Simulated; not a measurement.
Runs of the program on ZnGaP. The structure is hexagonal, space group P-6m2 (No. 187). Conventional cell: a = 4.016 Å, b = 4.016 Å, c = 4.404 Å, α = 90.00°, β = 90.00°, γ = 120.00°. Around Zn (site symmetry -6m2) lie 3 P at 2.32 Å. Ga (site symmetry -6m2) is surrounded by 6 Zn at 3.20 Å and 6 P at 3.20 Å. Around P (site symmetry -6m2) lie 3 Zn at 2.32 Å. The cell was built by a generator and needn't be a form met in nature.

| level | cell | target pressure (GPa) | gap on the mesh (eV) | pressure (GPa) | relaxed volume (Å³/atom) |
| --- | --- | --- | --- | --- | --- |
| PBE | relaxed to 30 GPa | 30 | none | 30.0 | - |
| PBEsol+D3(BJ) | relaxed | - | none | 0.0 | 17.99 |
| PBE | relaxed to 20 GPa | 20 | none | 20.0 | - |
| PBEsol+D4 | relaxed | - | none | 0.0 | (a) |
| PBEsol | relaxed | - | none | 0.0 | 19.01 |

Alike in all rows: task relaxation of cell and atoms; potentials or basis built-in PAW; no spin polarisation; k mesh 8 × 8 × 6; cutoff (eV) 420; smearing fermi-dirac 0.05 eV.

**Question.** Estimate the missing entries.

**Answer.** (a) 18.37.

Caveats: the plane-wave basis is chosen anew once the cell has moved, so the energies of steps on either side of that aren't comparable; the PAW data sets come from PBE, with cores solved anew for the run's functional, which leaves a small shift of forces and pressure (some runs); the volume moved by over 15 % (some runs); pairwise dispersion overbinds metals, which lowers pressure and volume (some runs).

A k mesh can miss the band edges, and the runs leave out spin-orbit coupling on Ga.

A gap of «none» marks a metal or a gap under the smearing width.

Wall-clock times with 3 atoms in the input: PBEsol cell relaxation, 8.9 s; PBEsol+D3(BJ) cell relaxation, 9.8 s; PBEsol+D4 cell relaxation, 10 s; PBE cell relaxation (2 runs), 22 to 27 s each. They ran on 2 threads of Intel Xeon 6975P-C (Granite Rapids). The times give a sense of scale, and aren't a controlled comparison. The hosts were shared, so the times are rough. The program was a development build.
